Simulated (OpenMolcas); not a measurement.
# One shape, several levels: BH2Br− (SMILES [BH2-]Br)

Wanted: a comparison of 3 runs (UHF/3-21G, UBLYP/def2-SVP, ROMP2/def2-SVP) of BH2Br−. 

The calculation is run with OpenMolcas 26.06.

3 further runs of the same task are left out: 1 that didn't finish, 2 set aside as unsound or not needed.

## 1. The system as given

The species is BH2Br− (4 atoms), meant as a doublet with charge -1. As SMILES, `[BH2-]Br`. The coordinates come from a GFN2-xTB relaxation.

Bond lengths: B1–Br2 2.076 Å, B1–H3 1.213 Å, B1–H4 1.213 Å. Angles: Br2–B1–H3 109.1°, Br2–B1–H4 109.1°, H3–B1–H4 115.9°.

## 2. Energy and gradient at UHF/3-21G (run 1)

test.inp reads:

```
&GATEWAY
BasLib
$CurrDir
BasisSet
B.3-21G....
B1 -0.380570 0.148840 0.001750 angstrom
End of Basis
BasisSet
Br.3-21G....
Br2 1.540060 0.580870 0.661540 angstrom
End of Basis
BasisSet
H.3-21G....
H3 -0.770230 -0.861690 0.547550 angstrom
H4 -0.389260 0.131980 -1.210840 angstrom
End of Basis
&SEWARD
&SCF
UHF
Charge
-1
Spin
2
Thresholds
1e-10 1e-07 1e-07 1e-05
PrOrbitals
1 2
&ALASKA
```

The basis set 3-21G is read from a file made from the Basis Set Exchange's data (not shown).

Started as:

```console
export MOLCAS_MEM=1860
pymolcas test.inp > test.log
```

Standard output:

```text
--- Start Module: gateway ---
[...]
--- Stop Module: gateway /rc=_RC_ALL_IS_WELL_ ---
[...]
      Basis functions           35
[...]
--- Start Module: scf ---
[...]
       Convergence after  17 Iterations
[...]
::    Total SCF energy                              -2585.7377585451
[...]
      Total spin, S                                     0.5033998167
[...]
      Total electronic charge=   43.000000
      Total            charge=   -1.000000
[...]
      Dipole Moment (debye):
      Origin of the operator (angstrom)=    1.2636    0.5084    0.5608
                   X=  3.9586E+00               Y=  8.4943E-01               Z=  1.3367E+00           Total=  4.2637E+00
      Center of Charge (angstrom)
[...]
--- Stop Module: scf /rc=_RC_ALL_IS_WELL_ ---
--- Start Module: alaska ---
[...]
 *              Molecular gradients               *
 **************************************************
  Irreducible representation: a
 ------------------------------------------------------------------------------------------
                              X                       Y                       Z
 ------------------------------------------------------------------------------------------
  B1                2.28082136207171E-02    1.18226666877690E-02    1.16057465004191E-02
  BR2              -2.56855744020363E-02   -7.03863879298083E-03   -9.54896419045248E-03
  H3                1.29229779357432E-03   -2.74951521716993E-03   -4.15712952636094E-04
  H4                1.58506298775918E-03   -2.03451267762086E-03   -1.64106935733344E-03
 ------------------------------------------------------------------------------------------
--- Stop Module: alaska /rc=_RC_ALL_IS_WELL_ ---
[...]
```

It took 1.9 s on 1 thread of Arm Neoverse V2, shared host; peak memory 0.37 GiB.

## 3. Energy and forces at UBLYP/def2-SVP (run 2)

job.input reads:

```
>>> EXPORT MOLCAS_PRINT=2

&GATEWAY
  BASLIB = $CurrDir
  COORD
  4
  bohr
  B     -0.71917307     0.28126684     0.00330702
  Br     2.91029162     1.09768521     1.25012942
  H     -1.45552375    -1.62835810     1.03471954
  H     -0.73559479     0.24940605    -2.28815598
  BASIS = def2-SVP
  GROUP = NoSym

&SEWARD
  GRIDINPUT
  Grid=UltraFine
  End of Grid

&SCF
  UHF
  CHARGE = -1
  SPIN = 2
  KSDFT = BLYP
  THRESHOLDS = 1e-10 1e-07 1e-07 1e-05
  PRORBITALS = 1 1

&ALASKA
```

The basis set def2-SVP is read from a file made from the Basis Set Exchange's data (not shown).

Started as:

```console
export MOLCAS_MEM=1860
pymolcas job.input > job.log
```

Standard output:

```text
--- Start Module: gateway ---
[...]
--- Stop Module: gateway /rc=_RC_ALL_IS_WELL_ ---
[...]
      Basis functions           56
[...]
--- Start Module: scf ---
[...]
       Convergence after  17 Iterations
[...]
::    Total KS-DFT energy                           -2599.8741469057
[...]
      Total spin, S                                     0.5008932505
[...]
      Total electronic charge=   43.000000
      Total            charge=   -1.000000
[...]
      Dipole Moment (debye):
      Origin of the operator (angstrom)=    1.2636    0.5084    0.5608
                   X=  4.8106E+00               Y=  7.9245E-01               Z=  1.4889E+00           Total=  5.0977E+00
      Center of Charge (angstrom)
[...]
--- Stop Module: scf /rc=_RC_ALL_IS_WELL_ ---
[...]
--- Start Module: alaska ---
[...]
 *              Molecular gradients               *
 **************************************************
  Irreducible representation: a
 ------------------------------------------------------------------------------------------
                              X                       Y                       Z
 ------------------------------------------------------------------------------------------
  B1                7.26822690422679E-04    1.85356965108635E-03    1.18991003742730E-03
  BR2              -7.63183789170085E-03   -3.39952119736608E-03   -3.58250692598894E-03
  H3                4.97732124669215E-03    4.76882723264049E-03   -5.89327939436846E-03
  H4                1.92769395459369E-03   -3.22287568636215E-03    8.28587628295008E-03
 ------------------------------------------------------------------------------------------
--- Stop Module: alaska /rc=_RC_ALL_IS_WELL_ ---
[...]
```

It took 14 s on 1 thread of Arm Neoverse V2, shared host; peak memory 0.39 GiB.

## 4. A single-point energy at ROMP2/def2-SVP (run 3)

mol.input reads:

```
* BBrH2 ROMP2

&GATEWAY
  BasLib = $CurrDir
  Coord
  4
  angstrom
  B       -0.380570       0.148840       0.001750
  Br       1.540060       0.580870       0.661540
  H       -0.770230      -0.861690       0.547550
  H       -0.389260       0.131980      -1.210840
  Basis = def2-SVP
  Group = NoSym

&SEWARD

&SCF
  UHF
  Charge = -1
  Spin = 2
  Thresholds = 1e-10 1e-07 1e-07 1e-05
  PrOrbitals = 1 1

&RASSCF
  FileOrb = $Project.UnaOrb
  Spin = 2
  Nactel = 1 0 0
  Inactive = 21
  Ras2 = 1
  OutOrbitals = Canonical
  OrbListing = NoCore

&CASPT2
  IPEA = 0.0
  Frozen = 10
```

The basis set def2-SVP is read from a file made from the Basis Set Exchange's data (not shown).

Started as:

```console
export MOLCAS_MEM=1860
pymolcas mol.input > mol.log
```

Standard output:

```text
--- Start Module: gateway ---
[...]
--- Stop Module: gateway /rc=_RC_ALL_IS_WELL_ ---
[...]
      Basis functions           56
[...]
       Convergence after  18 Iterations
[...]
::    Total SCF energy                              -2597.9265360646
[...]
      Total spin, S                                     0.5030914792
[...]
--- Start Module: rasscf ---
[...]
      Number of active orbitals                  1
[...]
      Spin quantum number                      0.5
[...]
      Active orbitals                            1
[...]
      Number of CSFs                             1
[...]
      Number of root(s) required                 1
[...]
      Convergence after  7 iterations
[...]
      printout of CI-coefficients larger than  0.05 for root  1
      energy=   -2597.924766
      conf/sym  1     Coeff  Weight
             1  u   1.00000 1.00000
      Natural orbitals and occupation numbers for root  1
      sym 1:   1.000000
      ************************************************************************************************************************
      *                                                    Final results                                                     *
[...]
::    RASSCF root number  1 Total energy:  -2597.92476601
[...]
      Total electronic charge=   43.000000
      Total            charge=   -1.000000
[...]
      Dipole Moment (debye):
      Origin of the operator (angstrom)=    1.2636    0.5084    0.5608
                   X=  4.2851E+00               Y=  7.2783E-01               Z=  1.3386E+00           Total=  4.5479E+00
      Center of Charge (angstrom)
[...]
--- Stop Module: rasscf /rc=_RC_ALL_IS_WELL_ ---
--- Start Module: caspt2 ---
[...]
      E2 (Variational):          -0.3277631499
      Total energy:           -2598.2525291648
[...]
      Reference weight:           0.90589
[...]
::    CASPT2 Root  1     Total energy:  -2598.25252916
[...]
```

Wall time 3.9 s (1 thread of Arm Neoverse V2, shared host); peak memory 0.39 GiB.

## 5. All runs side by side

| run | level | integration grid | task | energy (Eh) | HOMO energy (eV) | LUMO energy (eV) | ⟨S²⟩ | wall time |
| --- | --- | --- | --- | --- | --- | --- | --- | --- |
| 1 | UHF/3-21G | – | gradient | -2585.737759 | -1.39 | 10.11 | 0.757 | 1.9 s |
| 2 | UBLYP/def2-SVP | UltraFine | gradient | -2599.874147 | 2.90 | 4.65 | 0.752 | 14 s |
| 3 | ROMP2/def2-SVP | – | energy | -2598.252529 | – | – | – | 3.9 s |

## 6. Outcome

```
           quantity           value
run 3: total energy  -2598.25253 Eh
```

What this shows: In run 2 the HOMO lies above zero, so the outermost electron may be held by the basis alone. All runs together took 19 s, the longest 14 s.
